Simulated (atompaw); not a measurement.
# Erbium: generating and testing a PAW (atompaw) potential

Task: generate the file, and judge it by its logarithmic derivatives, its ghosts and its cutoff.

The numbers are computed with atompaw 4.2.0.5 (PBEsol, scalar-relativistic, spin-unpolarised reference atom).

## Step 1: Settings

The settings as typed:

```json
{
  "element": "erbium (Er, Z = 68)",
  "type": "PAW",
  "frozen core": "[Kr] 4d10",
  "valence charge": "22",
  "reference configuration": "4f12 5s2 5p6 5d0 6s0 6p0 (charge +2)",
  "partial waves": "5s (bound): rc 1.50 bohr; 6s (bound, empty): rc 2.60 bohr; 5p (bound): rc 2.35 bohr; 6p (bound, empty): rc 3.00 bohr; 5d (bound, empty): rc 3.00 bohr; 5d channel at 0.8 Ry: rc 3.00 bohr; 4f (bound): rc 0.70 bohr; 4f channel at 3.4 Ry: rc 0.70 bohr",
  "local potential": "vpsmatchnc scheme with l = 4 at 0 Ry, radius 2.35 bohr",
  "core correction": "smooth core density matched at 2.40 bohr",
  "augmentation charge": "sinc compensation charge, radius 3.00 bohr; PAW radius 3.00 bohr; waves and projectors: custom polynom gramschmidtortho"
}
```

The outer shells as boxes (Hund's rule for the drawing; the calculation is spin-unpolarised):

```
[Kr] core
4d [↑↓][↑↓][↑↓][↑↓][↑↓]
4f [↑↓][↑↓][↑↓][↑↓][↑↓][↑ ][↑ ]
5s [↑↓]
5p [↑↓][↑↓][↑↓]
5d [  ][  ][  ][  ][  ]
6s [  ]
6p [  ][  ][  ]
```

The nodes and maxima of the atom's own shells, from an earlier all-electron run, set the scale for the radii.

All-electron outer shells of the reference configuration (PBEsol, scalar-relativistic, ld1.x):

| shell | level (eV) | outermost node (bohr) | outermost maximum (bohr) |
| --- | --- | --- | --- |
| 4p | -328.47 | 0.27 | 0.49 |
| 4d | -179.48 | 0.25 | 0.51 |
| 5s | -66.37 | 0.60 | 1.11 |
| 5p | -40.80 | 0.65 | 1.28 |
| 4f | -17.46 | – | 0.51 |
| 6s | -14.69 | 1.50 | 2.95 |
| 5d | -13.41 | 0.73 | 1.88 |
| 6p | -10.13 | 1.80 | 3.69 |

## Step 2: Generating the potential

The input, Er.input:

```
Er 68
GGA-PBESOL scalarrelativistic loggrid 2001 logderivrange -7 5 301
6 6 5 4 0 0
6 0 0
6 1 0
5 2 0
4 3 12
0 0 0
c
c
c
c
v
v
c
c
c
v
v
c
c
v
v
3
3.00 3.00 2.35 2.40
n
n
y
0.8
n
y
3.4
n
custom polynom gramschmidtortho sinc
4 0 vpsmatchnc
1.50
2.60
2.35
3.00
3.00
3.00
0.70
0.70
PWSCFOUT
UPFDX 0.0125d0 UPFXMIN -7.d0 UPFZMESH 68.d0
END
```

Command:

```
$ atompaw < Er.input > Er.log
```

What the program wrote to the file Er (summary file):

```text
 Completed calculations for Er (AE)

 Exchange-correlation type: GGA, Perdew-Burke-Ernzerhof modified (PBEsol)

 Radial integration grid is logarithmic 
 r0 =   9.9947729E-05 h =   6.7964456E-03   n =      2001 rmax =   8.0000000E+01

 Scalar relativistic calculation

 AEatom converged in  36 iterations
   nz     =  68.00
   delta  =       2.417608017976E-15

 All Electron Orbital energies:         
  n  l      occupancy      energy
  1  0      2.0000000E+00 -4.2165233E+03
  2  0      2.0000000E+00 -7.0925119E+02
  3  0      2.0000000E+00 -1.5970591E+02
  4  0      2.0000000E+00 -3.2321185E+01
  5  0      2.0000000E+00 -4.8778937E+00
  6  0      0.0000000E+00 -1.0798820E+00
  2  1      6.0000000E+00 -6.2746339E+02
  3  1      6.0000000E+00 -1.3483201E+02
  4  1      6.0000000E+00 -2.4141795E+01
  5  1      6.0000000E+00 -2.9991767E+00
  6  1      0.0000000E+00 -7.4463717E-01
  3  2      1.0000000E+01 -1.0369760E+02
  4  2      1.0000000E+01 -1.3191500E+01
  5  2      0.0000000E+00 -9.8539499E-01
  4  3      1.2000000E+01 -1.2836686E+00

 Total energy
   Total                    :   -26163.02022293528353

 ---
 Completed calculations for Er (SC)

 Exchange-correlation type: GGA, Perdew-Burke-Ernzerhof modified (PBEsol)

 Radial integration grid is logarithmic 
 r0 =   9.9947729E-05 h =   6.7964456E-03   n =      2001 rmax =   8.0000000E+01

 Scalar relativistic calculation

 SCatom converged in   6 iterations
   nz     =  68.00
   delta  =       1.365057220292E-16

 Valence Electron Orbital energies:         
  n  l      occupancy      energy
   5  0      2.0000000E+00 -4.8778937E+00
   6  0      0.0000000E+00 -1.0798820E+00
   5  1      6.0000000E+00 -2.9991767E+00
   6  1      0.0000000E+00 -7.4463717E-01
   5  2      0.0000000E+00 -9.8539499E-01
   4  3      1.2000000E+01 -1.2836686E+00

 Total energy
   Total                    :   -26163.02022293099799
   Valence                  :     -876.39543650300266

 PAW parameters: 
       lmax =            3
         rc =    3.0020980371954722     
        irc =         1518
   rc_shape =    3.0020980371954722     
    rc_vloc =    2.3505048179496919     
    rc_core =    2.4152843993151061     
   Vloc: VPS match (norm-conservation) with l= 4;e=   0.0000E+00
   Projector type: polynomial pseudization + Gram-Schmidt ortho.
   Sinc^2 compensation charge shape zeroed at rc

 Number of basis functions     8
 No.   n  nodes  l      Energy         Cp coeff         Occ
  1    5    4    0   -0.4877894E+01  0.1000000E+01  0.2000000E+01
  2    6    5    0   -0.1079882E+01  0.5836539E+00  0.0000000E+00
  3    5    3    1   -0.2999177E+01  0.1000000E+01  0.6000000E+01
  4    6    4    1   -0.7446372E+00  0.1510103E+01  0.0000000E+00
  5    5    2    2   -0.9853950E+00  0.1000000E+01  0.0000000E+00
  6  999    3    2    0.8000000E+00  0.4981707E+02  0.0000000E+00
  7    4    0    3   -0.1283669E+01  0.1000000E+01  0.1200000E+02
  8  999    1    3    0.3400000E+01  0.2881929E-01  0.0000000E+00

 Eigenvalues of overlap operator (in the basis of projectors):
    1        4.92982406E-01
    2        5.20073349E-01
    3        7.92791944E-01
    4        9.82146847E-01
    5        1.13502194E+01
    6        2.52816530E+01
    7        2.16874332E+03
    8        2.76291388E+04

 Orbital leakage outside PAW augmentation regions
   orb  is_core?  %out_of_sphere
   1 0    T           0.00
   2 0    T          -0.00
   3 0    T          -0.00
   4 0    T           0.00
   5 0    F           0.15
   6 0    F          58.84
   2 1    T           0.00
   3 1    T           0.00
   4 1    T           0.00
   5 1    F           1.21
   6 1    F          81.57
   3 2    T          -0.00
   4 2    T           0.00
   5 2    F          24.58
   4 3    F           0.46

 Summary of PAW energies
   Total valence energy     :   -876.39543348510153
   Smooth energy            :    118.32805924155548
   One center               :   -994.72349272665701
   Smooth kinetic           :    326.79905653564288
   Vloc energy              :   -200.84519077443596
   Smooth exch-corr         :    -28.65414485971079
   One-center xc            :   -517.62592524406534
```

It took 7.4 s on 1 thread, shared host.

All-electron and pseudo partial waves u(r) = r·R(r), from the program's wave files:

```tsv
r (bohr)	6s AE	6s PS	6p AE	6p PS
0.115	-0.0564	-0.0456	-0.0630	-0.0013
0.231	-0.0505	-0.0888	-0.0421	-0.0052
0.346	0.1703	-0.1262	0.1285	-0.0112
0.462	0.1679	-0.1561	0.1535	-0.0188
0.577	0.0167	-0.1759	0.0624	-0.0270
0.692	-0.1502	-0.1843	-0.0613	-0.0349
0.808	-0.2683	-0.1802	-0.1696	-0.0415
0.923	-0.3205	-0.1633	-0.2422	-0.0455
1.038	-0.3155	-0.1338	-0.2782	-0.0460
1.154	-0.2670	-0.0919	-0.2821	-0.0420
1.269	-0.1906	-0.0399	-0.2606	-0.0327
1.385	-0.0971	0.0215	-0.2199	-0.0175
1.500	0.0022	0.0889	-0.1667	0.0038
1.615	0.1017	0.1602	-0.1055	0.0311
1.731	0.1975	0.2336	-0.0393	0.0645
1.846	0.2847	0.3050	0.0277	0.1026
1.962	0.3634	0.3733	0.0945	0.1453
2.077	0.4311	0.4352	0.1584	0.1906
2.192	0.4884	0.4897	0.2187	0.2374
2.308	0.5358	0.5361	0.2751	0.2848
2.423	0.5732	0.5733	0.3263	0.3307
2.538	0.6017	0.6017	0.3724	0.3740
2.654	0.6222	0.6222	0.4137	0.4141
2.769	0.6352	0.6352	0.4495	0.4495
2.885	0.6417	0.6417	0.4805	0.4805
3.000	0.6425	0.6425	0.5064	0.5064
```

## Step 3: Scattering by logarithmic derivatives

Taken from the files of the generation run. The phase is arctan(r·u′/u) with u = r·R, unwrapped, with energies in Ry. A pole is an energy at which the radial function vanishes at the test radius. The pseudo phase is shifted by a multiple of π to meet the all-electron one at the reference energy. Levels narrower than the energy grid can be missing from the poles. The last column is the largest difference on the grid between −1 and +1 Ry.

```tsv
channel	radius (bohr)	reference (Ry)	poles AE	poles PS	window around the reference with phases within 0.05 rad (Ry)	largest difference near zero (rad)
s	3.00	-1.08	-4.85, 0.92	-4.85, 0.70, 2.64	below 1.0	0.041
p	3.00	-0.74	-2.91, 2.23	-2.91, 1.27	below -0.1	0.085
d	3.00	-0.99	-0.41, 4.53	-0.41, 4.32	the whole range	0.000
f	3.00	-1.28	-1.25, 2.32	-1.25, 2.32	the whole range	0.002
```

Phases (rad) along the scan:

```tsv
E (Ry)	p AE	p PS	f AE	f PS
-7.00	1.428	1.427	1.443	1.443
-6.52	1.421	1.420	1.438	1.438
-6.04	1.413	1.412	1.433	1.433
-5.56	1.403	1.402	1.427	1.427
-5.08	1.391	1.390	1.420	1.420
-4.60	1.375	1.373	1.412	1.412
-4.12	1.351	1.349	1.402	1.402
-3.64	1.304	1.302	1.391	1.391
-3.16	0.928	0.922	1.377	1.377
-2.68	-1.717	-1.719	1.359	1.359
-2.20	-1.808	-1.811	1.335	1.335
-1.72	-1.883	-1.885	1.294	1.294
-1.24	-1.997	-1.999	-1.704	-1.704
-0.76	-2.249	-2.249	-1.919	-1.919
-0.28	-3.039	-3.063	-2.062	-2.063
0.20	-4.082	-4.149	-2.438	-2.438
0.68	-4.435	-4.509	-3.614	-3.616
1.16	-4.574	-4.679	-4.350	-4.351
1.64	-4.651	-4.845	-4.573	-4.573
2.12	-4.703	-5.417	-4.679	-4.680
2.60	-4.744	-7.374	-4.752	-4.752
3.08	-4.783	-7.654	-4.819	-4.819
3.56	-4.824	-7.742	-4.903	-4.903
4.04	-4.877	-7.789	-5.057	-5.057
4.52	-4.959	-7.822	-5.561	-5.566
5.00	-5.124	-7.847	-7.060	-7.072
```

## Step 4: Plane-wave convergence, by spherical Bessel functions

A separate test, outside the generator: the pseudo-atom's Hamiltonian at the reference potential is diagonalised in spherical Bessel functions j_l(qr) that vanish at 20 bohr, with q² up to the cutoff.

All-electron valence levels (Ry): 5s -4.8779, 6s -1.0799, 5p -2.9992, 6p -0.7446, 5d -0.9854, 4f -1.2837. The lowest levels of each channel (Ry) by cutoff; the last column sums, over occupied levels, occupation times the distance from the level at 400 Ry. A positive value at high cutoff is not a bound level.

```tsv
cutoff (Ry)	s #1	s #2	p #1	p #2	d #1	f #1	Σ f·Δε (mRy)
8	-4.8520	-1.0794	-2.8752	-0.7443	-0.9808	-0.2855	12752.8
15	-4.8661	-1.0798	-2.9982	-0.7446	-0.9850	-0.2873	11966.4
25	-4.8759	-1.0799	-2.9991	-0.7446	-0.9854	-0.2881	11931.1
40	-4.8776	-1.0799	-2.9992	-0.7446	-0.9854	-0.2888	11919.3
55	-4.8778	-1.0799	-2.9992	-0.7446	-0.9854	-0.2894	11910.9
90	-4.8779	-1.0799	-2.9992	-0.7446	-0.9854	-0.2925	11873.0
120	-4.8779	-1.0799	-2.9992	-0.7446	-0.9854	-0.3346	11368.4
180	-4.8779	-1.0799	-2.9992	-0.7446	-0.9854	-1.1323	1795.6
260	-4.8779	-1.0799	-2.9992	-0.7446	-0.9854	-1.2710	131.2
400	-4.8779	-1.0799	-2.9992	-0.7446	-0.9854	-1.2820	0.0
```

The sum stays within 10 mRy only somewhere over 300 Ry and within 1 mRy only somewhere over 300 Ry. The sum leaves out empty levels, which can need more. Ghost test: no level below the all-electron spectrum of its channel (s, p, d, f tested).

## Step 5: Outcome

| quantity | value |
| --- | --- |
| cutoffs for 10 and 1 mRy, occupied levels | over 300 Ry and over 300 Ry |
| bound ghosts | none found |
| largest phase difference near zero energy, channels read | 0.085 rad |
| lowest eigenvalue of the overlap (Bessel basis) | 0.621 (p) |
| share of valence orbitals outside the PAW sphere | 5s 0 %, 6s 59 %, 5p 1 %, 6p 82 %, 5d 25 %, 4f 0 % |
| UPF file | written |

The potential is very hard: the looser tolerance needs over 300 Ry. The slowest occupied level is 4f: taken alone it needs over 300 Ry to come within 1 mRy, against 30 Ry for 5s. No bound ghost shows below the valence levels. Near zero energy the largest phase difference among the channels read is 0.09 rad, in the p channel. In the p channel the atom's pole at 2.23 Ry sits lower, at 1.27 Ry, in the pseudo curve.
